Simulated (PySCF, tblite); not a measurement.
# C₇H₇FO: changes of charge

Aim: compute the changes of charge of C₇H₇FO (`COc1cccc(F)c1`).

Computed with tblite 0.8.0 and PySCF 2.14.0 and routines of our own; the level stands in each step. Atoms count from 0.

### 1 The starting structure

16 atoms, charge 0, multiplicity 1; geometry from: start built from the parent or by distance geometry.

### 2 Relaxing the molecule with GFN2-xTB

What the job is given:

```
{"job": {"kind": "relax", "xc": "GFN2-xTB", "basis": "xTB"}, "charge": 0, "multiplicity": 1}
C      2.658200     0.421900     0.611700
O      1.739300    -0.663200     0.459600
C      0.444200    -0.383300     0.306900
C     -0.412400    -1.476300     0.156100
C     -1.789100    -1.340600     0.000400
C     -2.344400    -0.060400    -0.081400
C     -1.498600     1.051800     0.042900
F     -2.014800     2.285500    -0.000500
C     -0.117200     0.895200     0.240000
H      2.637500     1.042100    -0.282500
H      2.393700     1.021800     1.495300
H      3.642200     0.019200     0.751300
H      0.006300    -2.487900     0.241500
H     -2.415900    -2.213400    -0.116800
H     -3.406700     0.101500    -0.217200
H      0.462600     1.804000     0.353700
```

The run is started by

```bash
$ OMP_NUM_THREADS=1 python redox_run.py task.json out
```

One launch serves the whole session: the jobs run in the order shown.

What it wrote:

```text
step      E/eV     max force
  0    -743.96662    1.678
  1    -744.03525    0.487
  2    -744.04521    0.262
  3    -744.05480    0.187
  4    -744.05655    0.167
  5    -744.05835    0.122
  6    -744.05954    0.115
  7    -744.06047    0.071
  8    -744.06086    0.042
  9    -744.06108    0.040
 10    -744.06120    0.029
 11    -744.06127    0.017
 12    -744.06131    0.012
 13    -744.06133    0.013
 14    -744.06135    0.012
 15    -744.06137    0.009
```

Relaxation path:

| step | energy from step 0 (eV) | largest force (eV/Å) |
| --- | --- | --- |
| 0 | 0.0000 | 1.6775 |
| 1 | -0.0686 | 0.4869 |
| 2 | -0.0786 | 0.2623 |
| 3 | -0.0882 | 0.1867 |
| 4 | -0.0899 | 0.1666 |
| 5 | -0.0917 | 0.1217 |
| 6 | -0.0929 | 0.1145 |
| 7 | -0.0938 | 0.0714 |
| 8 | -0.0942 | 0.0420 |
| 9 | -0.0945 | 0.0400 |
| 10 | -0.0946 | 0.0285 |
| 11 | -0.0947 | 0.0167 |
| 12 | -0.0947 | 0.0122 |
| 13 | -0.0947 | 0.0135 |
| 14 | -0.0947 | 0.0122 |
| 15 | -0.0947 | 0.0088 |

Distances of close pairs at the start and the end, largest changes first:

| bond | before (Å) | after (Å) | change (Å) |
| --- | --- | --- | --- |
| C5–C6 | 1.403 | 1.379 | -0.023 |
| O1–C2 | 1.334 | 1.356 | +0.023 |
| C0–O1 | 1.430 | 1.408 | -0.022 |
| C6–C8 | 1.404 | 1.384 | -0.020 |
| C3–H12 | 1.098 | 1.078 | -0.020 |
| C0–H11 | 1.072 | 1.089 | +0.016 |
| C3–C4 | 1.392 | 1.378 | -0.014 |
| C6–F7 | 1.338 | 1.351 | +0.013 |

The next job starts from the end point, and lists it.

### 3 Infrared spectrum with GFN2-xTB

What the job is given:

```
{"job": {"kind": "ir", "xc": "GFN2-xTB", "basis": "xTB"}, "charge": 0, "multiplicity": 1}
C      2.633054     0.428985     0.612748
O      1.738338    -0.649591     0.474366
C      0.420146    -0.381493     0.300218
C     -0.420498    -1.490874     0.173853
C     -1.776416    -1.325839    -0.011829
C     -2.333605    -0.057200    -0.075404
C     -1.489394     1.025661     0.055708
F     -2.004096     2.273900     0.000476
C     -0.124496     0.896420     0.243079
H      2.639903     1.062423    -0.279679
H      2.394441     1.037906     1.490139
H      3.616418    -0.019215     0.743022
H      0.021218    -2.472853     0.225285
H     -2.412202    -2.192501    -0.108661
H     -3.390365     0.094013    -0.221403
H      0.472357     1.788147     0.339181
```

What it wrote:

```text
mode    cm-1     km/mol
  1      98.2      5.12
  2     190.5      3.68
  3     207.3      3.97
  4     229.5      0.09
  5     258.6      2.98
  6     378.0      1.80
  7     423.4      0.26
  8     447.5      1.56
  9     485.9      5.08
 10     534.6      6.46
 11     573.0      0.03
 12     647.0      0.86
 13     719.1      6.80
 14     790.9     76.72
 15     847.3      0.93
 16     878.8      0.02
 17     922.7      0.05
 18     952.3     96.04
 19     990.9     22.87
 20    1065.4     35.38
 21    1105.0      0.54
 22    1120.4      1.89
 23    1146.5    116.08
 24    1156.1      4.76
 25    1176.4     46.63
 26    1252.1      4.83
 27    1274.9    124.21
 28    1340.8     37.44
 29    1400.0      0.60
 30    1445.0     13.37
 31    1465.9    144.94
 32    1470.7      6.33
 33    1482.8      1.96
 34    1585.7     99.70
 35    1607.1    130.29
 36    2938.0     37.48
 37    2950.7     30.04
 38    3031.9     13.67
 39    3093.9     14.87
 40    3115.6     17.28
 41    3121.1     13.61
 42    3124.3      8.16
ZPE 317.285  H(298)-E 340.680  G(298)-E 232.144 kJ/mol  S 364.03 J/(mol K)
```

Which atoms move in the most intense modes:

| cm⁻¹ | km/mol | atoms |
| --- | --- | --- |
| 791 | 76.7 | H14 24 %, H12 18 %, H15 18 %, H13 13 % |
| 952 | 96.0 | C8 19 %, C3 16 %, F7 10 % |
| 1146 | 116.1 | H15 35 %, H14 15 %, H12 13 %, C6 11 % |
| 1176 | 46.6 | H13 36 %, H12 17 %, H14 13 % |
| 1275 | 124.2 | C2 32 %, C6 18 %, C4 12 %, O1 12 % |
| 1466 | 144.9 | C2 20 %, C4 19 %, C3 10 % |
| 1586 | 99.7 | C5 28 %, C2 24 %, C8 15 %, C6 12 % |
| 1607 | 130.3 | C3 25 %, C6 24 %, C4 20 %, C8 16 % |

### 4 Geometry optimisation at PBE0-D3(BJ)/def2-SVP

The job, as its differences from that of step 3:

```diff
@@ -1,2 +1,2 @@
-{"job": {"kind": "ir", "xc": "GFN2-xTB", "basis": "xTB"}, "charge": 0, "multiplicity": 1}
+{"job": {"xc": "PBE0", "basis": "def2-SVP", "d3": "d3bj", "grid": 1, "kind": "geom"}, "charge": 0, "multiplicity": 1}
 C      2.633054     0.428985     0.612748
```

What it wrote:

```text
step   0  E = -445.19992064  max force = 0.016754
step   1  E = -445.20134710  max force = 0.002463
step   2  E = -445.20137103  max force = 0.000537
step   3  E = -445.20136183  max force = 0.001218
step   4  E = -445.20136828  max force = 0.000233
step   5  E = -445.20136799  max force = 0.000233
step   6  E = -445.20136819  max force = 0.000045
optimisation converged
```

Run time: 88 s. Hardware: 1 thread of Arm Neoverse V1, shared host; peak memory 0.65 GiB.

The steps of the relaxation:

| step | energy from step 0 (eV) | largest force component (eV/Å) |
| --- | --- | --- |
| 0 | 0.0000 | 0.8615 |
| 1 | -0.0388 | 0.1267 |
| 2 | -0.0395 | 0.0276 |
| 3 | -0.0392 | 0.0626 |
| 4 | -0.0394 | 0.0120 |
| 5 | -0.0394 | 0.0120 |
| 6 | -0.0394 | 0.0023 |

Distances of close pairs at the start and the end, largest changes first:

| bond | before (Å) | after (Å) | change (Å) |
| --- | --- | --- | --- |
| C6–F7 | 1.351 | 1.333 | -0.018 |
| C4–H13 | 1.079 | 1.092 | +0.013 |
| C5–H14 | 1.077 | 1.090 | +0.013 |
| C3–H12 | 1.078 | 1.091 | +0.013 |
| C8–H15 | 1.077 | 1.089 | +0.012 |
| O1–C2 | 1.356 | 1.346 | -0.011 |
| C4–C5 | 1.387 | 1.397 | +0.010 |
| C0–H10 | 1.094 | 1.104 | +0.010 |

The final coordinates are the input of the step that follows.

| at the end point | value |
| --- | --- |
| point group (found at 0.08 Å tolerance) | Cs |
| rotational constants (GHz, main isotopes) | 2.831, 1.286, 0.889 |
| dipole moment (D) | 1.41 |

### 5 Harmonic vibrations (C₇H₇FO): PBE0-D3(BJ)/def2-SVP

What the job is given:

```
{"job": {"xc": "PBE0", "basis": "def2-SVP", "d3": "d3bj", "grid": 2, "kind": "hessian"}, "charge": 0, "multiplicity": 1}
C      2.629654     0.389955     0.592664
O      1.730020    -0.673082     0.447597
C      0.421766    -0.399680     0.289512
C     -0.434096    -1.502303     0.144591
C     -1.797024    -1.301654    -0.021829
C     -2.342388    -0.015568    -0.048493
C     -1.475598     1.055958     0.096461
F     -1.961558     2.296892     0.075967
C     -0.103165     0.896452     0.264930
H      2.631118     1.050055    -0.292724
H      2.406417     0.997141     1.487692
H      3.626577    -0.054269     0.705264
H      0.000823    -2.502432     0.166840
H     -2.456413    -2.165448    -0.134137
H     -3.410258     0.163418    -0.178066
H      0.513808     1.787495     0.372112
```

What it wrote:

```text
coarse grid: 14120 points
cycle   1  E = -445.0539158589  dE =  1.502e+00  |g| = 6.356e-01  |ddm| = 4.844e+00
cycle   2  E = -444.9986916173  dE =  5.522e-02  |g| = 8.438e-01  |ddm| = 1.453e+00
cycle   3  E = -445.1292460480  dE = -1.306e-01  |g| = 1.221e-01  |ddm| = 8.643e-01
cycle   4  E = -445.1325130036  dE = -3.267e-03  |g| = 4.164e-02  |ddm| = 1.730e-01
cycle   5  E = -445.1329164776  dE = -4.035e-04  |g| = 1.304e-02  |ddm| = 5.639e-02
cycle   6  E = -445.1329577986  dE = -4.132e-05  |g| = 4.010e-03  |ddm| = 2.065e-02
cycle   7  E = -445.1329617185  dE = -3.920e-06  |g| = 1.362e-03  |ddm| = 5.570e-03
final grid: 138872 points
cycle   8  E = -445.2013609571  dE = -3.482e-05  |g| = 1.078e-02  |ddm| = 5.385e-02
cycle   9  E = -445.2013343359  dE =  2.662e-05  |g| = 1.616e-02  |ddm| = 2.368e-02
cycle  10  E = -445.2013855360  dE = -5.120e-05  |g| = 1.417e-03  |ddm| = 1.464e-02
cycle  11  E = -445.2013860072  dE = -4.711e-07  |g| = 2.413e-04  |ddm| = 1.763e-03
cycle  12  E = -445.2013860169  dE = -9.714e-09  |g| = 1.442e-04  |ddm| = 4.727e-04
cycle  13  E = -445.2013860224  dE = -5.493e-09  |g| = 3.205e-05  |ddm| = 1.989e-04
cycle  14  E = -445.2013860226  dE = -2.454e-10  |g| = 1.065e-05  |ddm| = 4.411e-05
cycle  15  E = -445.2013860227  dE = -2.672e-11  |g| = 1.740e-06  |ddm| = 1.192e-05
converged SCF energy = -445.2013860227

mode    cm-1
  1     102.1
  2     206.2
  3     222.4
  4     249.5
  5     281.3
  6     409.8
  7     472.2
  8     482.3
  9     527.4
 10     565.3
 11     638.8
 12     700.0
 13     748.4
 14     788.2
 15     857.5
 16     894.5
 17     986.3
 18     996.0
 19    1020.3
 20    1087.2
 21    1113.0
 22    1155.1
 23    1175.0
 24    1193.6
 25    1238.0
 26    1296.5
 27    1363.3
 28    1419.8
 29    1458.9
 30    1467.1
 31    1480.4
 32    1520.7
 33    1553.9
 34    1685.5
 35    1705.6
 36    3023.7
 37    3106.7
 38    3180.8
 39    3216.9
 40    3240.2
 41    3246.6
 42    3256.9
ZPE 330.972  H(298)-E 353.335  G(298)-E 246.662 kJ/mol  S 357.79 J/(mol K)
```

Wall time 14 min (1 thread of Arm Neoverse V1, shared host); peak memory 2.3 GiB.

Zero-point energy 330.97 kJ/mol (xTB gave 317.29).

### 6 Single point (C7H7FO): wB97X-D3(BJ)/ma-def2-SVP

Geometry: PBE0-D3(BJ)/def2-SVP.

The job, as its differences from that of step 5:

```diff
@@ -1,2 +1,2 @@
-{"job": {"xc": "PBE0", "basis": "def2-SVP", "d3": "d3bj", "grid": 2, "kind": "hessian"}, "charge": 0, "multiplicity": 1}
+{"job": {"kind": "sp", "xc": "wB97X", "basis": "ma-def2-SVP", "d3": "d3bj", "grid": 2}, "charge": 0, "multiplicity": 1}
 C      2.629654     0.389955     0.592664
```

What it wrote:

```text
coarse grid: 14120 points
cycle   1  E = -445.6921944583  dE =  1.971e+00  |g| = 6.466e-01  |ddm| = 1.005e+01
cycle   2  E = -445.7154500894  dE = -2.326e-02  |g| = 6.211e-01  |ddm| = 2.863e+00
cycle   3  E = -445.7808847292  dE = -6.543e-02  |g| = 7.570e-02  |ddm| = 1.539e+00
cycle   4  E = -445.7819965799  dE = -1.112e-03  |g| = 2.881e-02  |ddm| = 1.937e-01
cycle   5  E = -445.7821978545  dE = -2.013e-04  |g| = 7.292e-03  |ddm| = 9.481e-02
cycle   6  E = -445.7822110972  dE = -1.324e-05  |g| = 1.890e-03  |ddm| = 2.276e-02
cycle   7  E = -445.7822121940  dE = -1.097e-06  |g| = 7.425e-04  |ddm| = 5.898e-03
final grid: 138872 points
cycle   8  E = -445.8477935867  dE = -2.596e-05  |g| = 5.984e-03  |ddm| = 1.286e-01
cycle   9  E = -445.8477929667  dE =  6.201e-07  |g| = 6.541e-03  |ddm| = 2.515e-02
cycle  10  E = -445.8478001974  dE = -7.231e-06  |g| = 3.214e-04  |ddm| = 1.056e-02
cycle  11  E = -445.8478002255  dE = -2.813e-08  |g| = 1.753e-04  |ddm| = 1.770e-03
cycle  12  E = -445.8478002343  dE = -8.779e-09  |g| = 5.064e-05  |ddm| = 6.074e-04
converged SCF energy = -445.8478002343
```

Wall time 15 s (1 thread of Arm Neoverse V1, shared host); peak memory 0.98 GiB.

### 7 Single point (C₇H₇FO+ (doublet)): wB97X-D3(BJ)/ma-def2-SVP

Geometry: PBE0-D3(BJ)/def2-SVP, that of another charge or spin state.

The job, as its differences from that of step 6:

```diff
@@ -1,2 +1,2 @@
-{"job": {"kind": "sp", "xc": "wB97X", "basis": "ma-def2-SVP", "d3": "d3bj", "grid": 2}, "charge": 0, "multiplicity": 1}
+{"job": {"kind": "sp", "xc": "wB97X", "basis": "ma-def2-SVP", "d3": "d3bj", "grid": 2}, "charge": 1, "multiplicity": 2}
 C      2.629654     0.389955     0.592664
```

What it wrote:

```text
final grid: 138872 points
cycle   1  E = -445.5155594055  dE = -2.159e-02  |g| = 1.642e-01  |ddm| = 9.847e-01
cycle   2  E = -445.5199467040  dE = -4.387e-03  |g| = 1.456e-01  |ddm| = 6.149e-01
cycle   3  E = -445.5284890619  dE = -8.542e-03  |g| = 2.530e-02  |ddm| = 2.672e-01
cycle   4  E = -445.5288489329  dE = -3.599e-04  |g| = 8.507e-03  |ddm| = 4.950e-02
cycle   5  E = -445.5290040107  dE = -1.551e-04  |g| = 5.396e-03  |ddm| = 2.944e-02
cycle   6  E = -445.5290688989  dE = -6.489e-05  |g| = 2.459e-03  |ddm| = 1.916e-02
cycle   7  E = -445.5290865358  dE = -1.764e-05  |g| = 1.502e-03  |ddm| = 1.004e-02
cycle   8  E = -445.5290940762  dE = -7.540e-06  |g| = 7.766e-04  |ddm| = 7.681e-03
cycle   9  E = -445.5290973390  dE = -3.263e-06  |g| = 3.867e-04  |ddm| = 5.258e-03
cycle  10  E = -445.5290980284  dE = -6.894e-07  |g| = 2.215e-04  |ddm| = 2.448e-03
cycle  11  E = -445.5290982912  dE = -2.628e-07  |g| = 1.513e-04  |ddm| = 1.576e-03
cycle  12  E = -445.5290983919  dE = -1.006e-07  |g| = 1.126e-04  |ddm| = 6.627e-04
cycle  13  E = -445.5290985033  dE = -1.114e-07  |g| = 8.883e-05  |ddm| = 8.773e-04
cycle  14  E = -445.5290985741  dE = -7.080e-08  |g| = 7.340e-05  |ddm| = 6.693e-04
cycle  15  E = -445.5290986504  dE = -7.635e-08  |g| = 3.664e-05  |ddm| = 1.225e-03
cycle  16  E = -445.5290986629  dE = -1.250e-08  |g| = 2.536e-05  |ddm| = 3.893e-04
cycle  17  E = -445.5290986684  dE = -5.531e-09  |g| = 1.510e-05  |ddm| = 3.280e-04
converged SCF energy = -445.5290986684
```

It took 46 s on 1 thread of Arm Neoverse V1, shared host; peak memory 1.1 GiB.

### 8 Relaxing the molecule with GFN2-xTB

This step treats C7H7FO+ (doublet), labelled `CO[C]1C=C(F)C=C[CH+]1` (the label fixes atoms and charge, not where charge and spin sit).

What the job is given:

```
{"job": {"kind": "relax", "xc": "GFN2-xTB", "basis": "xTB"}, "charge": 1, "multiplicity": 2}
C      2.645900     0.383800     0.587400
O      1.719300    -0.664400     0.424600
C      0.439200    -0.407300     0.292700
C     -0.436600    -1.487700     0.124000
C     -1.800200    -1.305500    -0.010500
C     -2.353400    -0.017300    -0.057300
C     -1.475200     1.061800     0.085500
F     -1.950100     2.305900     0.081000
C     -0.094200     0.889600     0.263700
H      2.621800     1.047400    -0.287400
H      2.399500     0.993200     1.480800
H      3.618100    -0.061000     0.705100
H     -0.010400    -2.500100     0.183400
H     -2.449000    -2.167400    -0.143000
H     -3.417700     0.180300    -0.177600
H      0.507400     1.789400     0.393100
```

What it wrote:

```text
step      E/eV     max force
  0    -730.54622    1.870
  1    -730.61178    0.565
  2    -730.62318    0.281
  3    -730.63139    0.221
  4    -730.63654    0.148
  5    -730.63914    0.131
  6    -730.64169    0.115
  7    -730.64390    0.117
  8    -730.64550    0.082
  9    -730.64680    0.073
 10    -730.64836    0.097
 11    -730.65027    0.132
 12    -730.65219    0.120
 13    -730.65383    0.095
 14    -730.65525    0.093
 15    -730.65653    0.087
 16    -730.65752    0.071
 17    -730.65817    0.063
 18    -730.65860    0.062
 19    -730.65892    0.051
 20    -730.65913    0.033
 21    -730.65925    0.020
 22    -730.65933    0.024
 23    -730.65939    0.024
 24    -730.65944    0.016
 25    -730.65946    0.010
 26    -730.65948    0.009
```

Relaxation path:

| step | energy from step 0 (eV) | largest force (eV/Å) |
| --- | --- | --- |
| 0 | 0.0000 | 1.8698 |
| 1 | -0.0656 | 0.5655 |
| 2 | -0.0770 | 0.2806 |
| 3 | -0.0852 | 0.2205 |
| 4 | -0.0903 | 0.1479 |
| 5 | -0.0929 | 0.1305 |
| 6 | -0.0955 | 0.1154 |
| 7 | -0.0977 | 0.1165 |
| 8 | -0.0993 | 0.0821 |
| 9 | -0.1006 | 0.0731 |
| 10 | -0.1021 | 0.0970 |
| 11 | -0.1041 | 0.1323 |
| 12 | -0.1060 | 0.1199 |
| 13 | -0.1076 | 0.0948 |
| 14 | -0.1090 | 0.0927 |
| 15 | -0.1103 | 0.0868 |
| 16 | -0.1113 | 0.0707 |
| 17 | -0.1120 | 0.0631 |
| 18 | -0.1124 | 0.0620 |
| 19 | -0.1127 | 0.0505 |
| 20 | -0.1129 | 0.0328 |
| 21 | -0.1130 | 0.0201 |
| 22 | -0.1131 | 0.0242 |
| 23 | -0.1132 | 0.0241 |
| 24 | -0.1132 | 0.0157 |
| 25 | -0.1132 | 0.0103 |
| 26 | -0.1133 | 0.0088 |

Close pairs (by a distance rule), those that changed most:

| bond | before (Å) | after (Å) | change (Å) |
| --- | --- | --- | --- |
| C2–C3 | 1.401 | 1.438 | +0.037 |
| C6–C8 | 1.403 | 1.375 | -0.028 |
| C3–H12 | 1.100 | 1.080 | -0.020 |
| C0–H11 | 1.076 | 1.090 | +0.014 |
| C5–C6 | 1.399 | 1.412 | +0.014 |
| C0–H10 | 1.109 | 1.096 | -0.013 |
| C6–F7 | 1.332 | 1.318 | -0.013 |
| C8–H15 | 1.090 | 1.079 | -0.011 |

The final coordinates are the input of the step that follows.

(Continued in part 2 of 3.)
